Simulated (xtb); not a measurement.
# GFN0-xTB run of CH3N2Si− (SMILES N#C[SiH-]N)

Aim: the vertical singlet–triplet gap of CH3N2Si− at GFN0-xTB, from 2 runs. 

The results are computed with xtb 6.7.1.

4 further runs of the same task are left out: 2 for a known fault of the program, 2 set aside as unsound or not needed.

### 1 The molecule

The species is CH3N2Si− (7 atoms), meant as a singlet with charge -1. As SMILES, `N#C[SiH-]N`. The shape is that of a GFN2-xTB optimisation. This is one conformer, not always the lowest.

Bond lengths: N1–C2 1.165 Å, C2–Si3 1.844 Å, Si3–N4 1.783 Å, Si3–H5 1.526 Å, N4–H6 1.019 Å, N4–H7 1.013 Å. Angles: N1–C2–Si3 160.7°, C2–Si3–N4 103.1°, C2–Si3–H5 98.6°, N4–Si3–H5 104.4°, Si3–N4–H6 115.7°, Si3–N4–H7 111.8°, H6–N4–H7 106.9°.

### 2 Energy and forces at GFN0-xTB

File coord:

```
$coord angs
     0.8135600    -2.3195900     1.3418400  N
     0.6310600    -1.3477300     0.7266600  C
     0.7764100     0.3961800     0.1443500  Si
    -0.9224700     0.9188800     0.0046700  N
     1.2079800     0.1209900    -1.2936800  H
    -1.5099800     0.3549300    -0.6073300  H
    -0.9965600     1.8763400    -0.3165100  H
$end
```

Run with:

```
$ xtb --json -c -1 --gfn 0 --grad -- coord > coord.out 2> xtb.err
```

Log, shortened:

```text
* xtb version 6.7.1
[...]
          :  # basis functions                  28          :
[...]
          :  # electrons                        22          :
[...]
 Zeroth order Hamiltonian       ...        0 min,  0.000 sec ( 15.862%)
[...]
         ::                     SUMMARY                     ::
         :::::::::::::::::::::::::::::::::::::::::::::::::::::
         :: total energy             -12.828250818420 Eh    ::
         :: gradient norm              0.044474983079 Eh/a0 ::
         :: HOMO-LUMO gap              1.511641622659 eV    ::
         ::.................................................::
         :: H0 energy                -11.629190921270 Eh    ::
         :: repulsion energy           0.158127146126 Eh    ::
         :: electrostat energy        -1.344093106171 Eh    ::
         :: -> Gsolv                   0.000000000000 Eh    ::
         ::    -> Gsasa                0.000000000000 Eh    ::
         ::    -> Gshift               0.000000000000 Eh    ::
         :: dispersion energy         -0.001870571718 Eh    ::
         :: short-range corr.         -0.011223365388 Eh    ::
         :: add. restraining           0.000000000000 Eh    ::
         :: total charge              -1.000000000000 e     ::
         :::::::::::::::::::::::::::::::::::::::::::::::::::::
[...]
        11        2.0000           -0.3422360              -9.3127 (HOMO)
        12                         -0.2866842              -7.8011 (LUMO)
[...]
     #   Z          covCN         q      C6AA      α(0)
     1   7          0.912    -0.891    47.511     9.977
     2   6          1.792     0.161    27.798     8.511
     3  14          2.595     0.569   196.210    30.015
     4   7          2.537    -1.357    73.492    12.832
     5   1          0.894    -0.174     9.043     4.706
     6   1          0.860     0.366     0.546     1.158
     7   1          0.861     0.327     0.639     1.252
[...]
     #   Z sym  total        # sym  WBO       # sym  WBO       # sym  WBO
 ---------------------------------------------------------------------------
     1   7      2.861 --     2      2.634     3      0.209
     2   6      3.676 --     1      2.634     3      1.004
     3  14      3.210 --     4      1.016     2      1.004     5      0.919
                             1      0.209
     4   7      2.954 --     3      1.016     7      0.952     6      0.948
     5   1      0.963 --     3      0.919
     6   1      0.974 --     4      0.948
     7   1      0.994 --     4      0.952
 ---------------------------------------------------------------------------
[...]
          | TOTAL ENERGY              -12.828250818420 Eh   |
          | GRADIENT NORM               0.044474983079 Eh/α |
          | HOMO-LUMO GAP               1.511641622659 eV   |
           -------------------------------------------------
[...]
```

Standard error:

```text
normal termination of xtb
```

It took 0.03 s on 1 thread of Arm Neoverse N1, shared host.

### 3 The triplet

File coord:

```
$coord
      1.537405585951     -4.383389821421      2.535710103068  n
      1.192530568206     -2.546840589942      1.373188385721  c
      1.467202260421      0.748671696054      0.272781966090  si
     -1.743215658184      1.736431541396      0.008825021002  n
      2.282751364025      0.228637963818     -2.444700892906  h
     -2.853448653662      0.670720493413     -1.147687367269  h
     -1.883225466757      3.545768716680     -0.598117215705  h
$end
```

Run with:

```
$ xtb coord --grad --chrg -1 --uhf 2 --gfn 0 --json > coord.out
```

Log, shortened:

```text
* xtb version 6.7.1
[...]
          :  # basis functions                  28          :
[...]
          :  # electrons                        22          :
[...]
 Zeroth order Hamiltonian       ...        0 min,  0.000 sec ( 14.513%)
[...]
         ::                     SUMMARY                     ::
         :::::::::::::::::::::::::::::::::::::::::::::::::::::
         :: total energy             -12.772956809467 Eh    ::
         :: gradient norm              0.175691959795 Eh/a0 ::
         :: HOMO-LUMO gap              0.099730204045 eV    ::
         ::.................................................::
         :: H0 energy                -11.573896912313 Eh    ::
         :: repulsion energy           0.158127146122 Eh    ::
         :: electrostat energy        -1.344093106171 Eh    ::
         :: -> Gsolv                   0.000000000000 Eh    ::
         ::    -> Gsasa                0.000000000000 Eh    ::
         ::    -> Gshift               0.000000000000 Eh    ::
         :: dispersion energy         -0.001870571718 Eh    ::
         :: short-range corr.         -0.011223365388 Eh    ::
         :: add. restraining           0.000000000000 Eh    ::
         :: total charge              -1.000000000000 e     ::
         :::::::::::::::::::::::::::::::::::::::::::::::::::::
[...]
        12        0.8731           -0.2866842              -7.8011 (HOMO)
        13        0.1269           -0.2830192              -7.7013 (LUMO)
[...]
     #   Z          covCN         q      C6AA      α(0)
     1   7          0.912    -0.891    47.511     9.977
     2   6          1.792     0.161    27.798     8.511
     3  14          2.595     0.569   196.210    30.015
     4   7          2.537    -1.357    73.492    12.832
     5   1          0.894    -0.174     9.043     4.706
     6   1          0.860     0.366     0.546     1.158
     7   1          0.861     0.327     0.639     1.252
[...]
          | TOTAL ENERGY              -12.772956809467 Eh   |
          | GRADIENT NORM               0.175691959795 Eh/α |
          | HOMO-LUMO GAP               0.099730204045 eV   |
           -------------------------------------------------
[...]
```

Standard error:

```text
normal termination of xtb
```

It took 0.03 s on 1 thread of Arm Neoverse N1, shared host.

### 4 Outcome

At GFN0-xTB:

| quantity | value |
| --- | --- |
| singlet: total energy | -12.82825 Eh |
| singlet: HOMO energy | -9.31 eV |
| singlet: LUMO energy | -7.80 eV |
| singlet: HOMO–LUMO gap | 1.51 eV |
| singlet: dispersion energy | -4.91 kJ/mol |
| singlet: largest force on an atom | 1.299 eV/Å |
| singlet: mean polarisability (D4 model) | 68.5 bohr³ |
| triplet: total energy | -12.77296 Eh |
| triplet: HOMO energy (partly filled) | -7.80 eV |
| triplet: LUMO energy | -7.70 eV |
| triplet: dispersion energy | -4.91 kJ/mol |
| triplet: largest force on an atom | 6.293 eV/Å |
| triplet: mean polarisability (D4 model) | 68.5 bohr³ |
| vertical energy of the triplet above the singlet | 1.505 eV |

**Reading.** The method runs without spin polarisation, so open shells lack the exchange term that lowers high spin: such gaps come out too high and can have the wrong sign. The largest force (singlet) is 1.30 eV/Å: the shape isn't a stationary point for this species at this level. At this shape the triplet lies 1.50 eV (35 kcal/mol) above the singlet.
